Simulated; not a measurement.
# GeSiH4O (SMILES [SiH3][O][GeH]) at B3LYP/6-31G(d) (spherical functions)

Aim: the electronic atomisation energy of GeSiH4O at B3LYP/6-31G* (spherical functions), from 5 runs. 

Program for the calculation: unnamed code.

68 further runs of the same task are left out: 68 set aside as unsound or not needed.

## Step 1: Starting point

GeSiH4O has 7 atoms, charge 0, and is taken as a singlet. SMILES: `[SiH3][O][GeH]`. Geometry: relaxed at PBE0-D4/def2-TZVP. This is one conformer, not always the lowest.

Bond lengths: Si1–O2 1.643 Å, O2–Ge3 1.789 Å, Si1–H4 1.490 Å, Si1–H5 1.485 Å, Si1–H6 1.485 Å, Ge3–H7 1.605 Å. Angles: Si1–O2–Ge3 134.1°, O2–Si1–H4 110.8°, O2–Si1–H5 109.3°, O2–Si1–H6 109.3°, O2–Ge3–H7 93.5°, H4–Si1–H5 109.1°, H4–Si1–H6 109.1°, H5–Si1–H6 109.4°.

## Step 2: The energy at B3LYP/6-31G(d) (spherical functions)

File input.yaml:

```yaml
crystal:
  periodic: [false, false, false]
  atoms:
    - {symbol: Si, position_ang: [-0.741700, 0.650900, -0.296500]}
    - {symbol: O, position_ang: [0.533500, -0.139300, 0.373700]}
    - {symbol: Ge, position_ang: [1.261400, -1.756200, 0.134200]}
    - {symbol: H, position_ang: [-1.409200, -0.197600, -1.323800]}
    - {symbol: H, position_ang: [-0.260900, 1.901300, -0.937500]}
    - {symbol: H, position_ang: [-1.722500, 0.988100, 0.766400]}
    - {symbol: H, position_ang: [2.400800, -1.515100, 1.238000]}
basis:
  gaussian:
    orbitals: 6-31G_st_-spherical.json
magnetization:
  spin_polarized: false
  initial_magnetization: 0
hamiltonian:
  xc: {name: B3LYP}
accuracy: high
output: {orbitals: {seedname: orbitals}}
```

The basis set 6-31G* is read from a file made from the Basis Set Exchange's data (not shown).

Command:

```console
$ dft run input.yaml --threads 1 --pin off --max-ram 3480MiB --events-out events.jsonl --progress --plain --runs-dir runs
```

The program printed:

```text
Warning: RAYON_NUM_THREADS=1 ignored (pool sized by the plan → 1); use --threads N
Functional definition: B3LYP
  name "B3LYP"
  parameter a0 = 0.2
  parameter ax = 0.72
  parameter ac = 0.81
  exchange = (1 - a0 - ax)*slater_x + ax*b88_x + a0*exact_x
  correlation = (1 - ac)*vwn_rpa_c + ac*lyp_c
1513 factors; integrals over basis functions are off by at most 4.7e-9 eV
mean field evaluation 1: about -66496.3709 eV, gradient 5.6e1 eV
mean field evaluation 2: about -66449.7332 eV, gradient 1.5e2 eV
mean field evaluation 4: about -66501.9252 eV, gradient 3.7e0 eV
mean field evaluation 8: about -66502.0845 eV, gradient 3.6e-1 eV
mean field evaluation 16: about -66502.0848 eV, gradient 7.9e-6 eV
mean field -66502.08476181 eV, -2443.9065382645 hartree, gradient 3.4e-8 eV, S^2 0.000000; 0 other end points of the search recorded, 0 dependent functions left out
reference -66502.08480177 eV, -2443.9065397329 hartree; 29, 29 occupied and 43, 43 virtual orbitals, 1513 factors
Total energy: -66502.08480177 eV, -2443.9065397329 hartree
```

Wall time 6.3 s (1 thread of AMD EPYC 7R43 (Zen 3), shared host); peak memory 0.24 GiB.

## Step 3: The Ge atom

File run.yaml:

```yaml
crystal:
  periodic: [false, false, false]
  atoms:
    - {symbol: Ge, position_ang: [0.000000, 0.000000, 0.000000]}
basis:
  gaussian: {orbitals: 6-31G_st_-spherical.json}
magnetization: {spin_polarized: true, initial_magnetization: 2}
hamiltonian: {xc: {name: B3LYP}}
accuracy: high
```

The basis set 6-31G* is read from a file made from the Basis Set Exchange's data (not shown).

Run the same way, it converges to -2076.68559 Eh (log not shown).

## Step 4: The H atom

File molecule.yaml:

```yaml
basis:
  gaussian: {orbitals: "6-31G*"}
crystal:
  periodic: [false, false, false]
  atoms:
    - symbol: H
      position_ang: [0.000000, 0.000000, 0.000000]
magnetization: {spin_polarized: true, initial_magnetization: 1}
hamiltonian: {xc: {name: B3LYP}}
accuracy: high
```

Run the same way, it converges to -0.50027 Eh (log not shown).

## Step 5: The O atom at the same level

File job.yaml:

```yaml
crystal:
  periodic: [false, false, false]
  atoms:
    - {symbol: O, position_ang: [0.000000, 0.000000, 0.000000]}
basis:
  gaussian:
    orbitals: 6-31G_st_-spherical.json
accuracy: high
hamiltonian:
  xc: {name: B3LYP}
magnetization:
  spin_polarized: true
  initial_magnetization: 2
```

The basis set 6-31G* is read from a file made from the Basis Set Exchange's data (not shown).

Run the same way, it converges to -75.05940 Eh (log not shown).

## Step 6: The Si atom at the same level

File input.yaml:

```yaml
crystal:
  periodic: [false, false, false]
  atoms:
    - {symbol: Si, position_ang: [0.000000, 0.000000, 0.000000]}
basis:
  gaussian:
    orbitals: 6-31G_st_-spherical.json
magnetization:
  spin_polarized: true
  initial_magnetization: 2
hamiltonian:
  xc: {name: B3LYP}
accuracy: high
```

The basis set 6-31G* is read from a file made from the Basis Set Exchange's data (not shown).

Run the same way, it converges to -289.36979 Eh (log not shown).

## Step 7: What came out

Level: B3LYP/6-31G* (spherical functions).

```
                     quantity           value
       molecule: total energy  -2443.90654 Eh
        molecule: HOMO energy        -6.55 eV
        molecule: LUMO energy        -2.65 eV
      molecule: HOMO–LUMO gap         3.90 eV
        Ge atom: total energy  -2076.68559 Eh
                Ge atom: ⟨S²⟩           2.002
         H atom: total energy     -0.50027 Eh
                 H atom: ⟨S²⟩           0.750
         O atom: total energy    -75.05940 Eh
                 O atom: ⟨S²⟩           2.002
        Si atom: total energy   -289.36979 Eh
                Si atom: ⟨S²⟩           2.002
electronic atomisation energy       21.515 eV
```

In words: Taking the molecule apart into free atoms costs 21.52 eV (496 kcal/mol), before zero-point energy and without spin-orbit coupling.
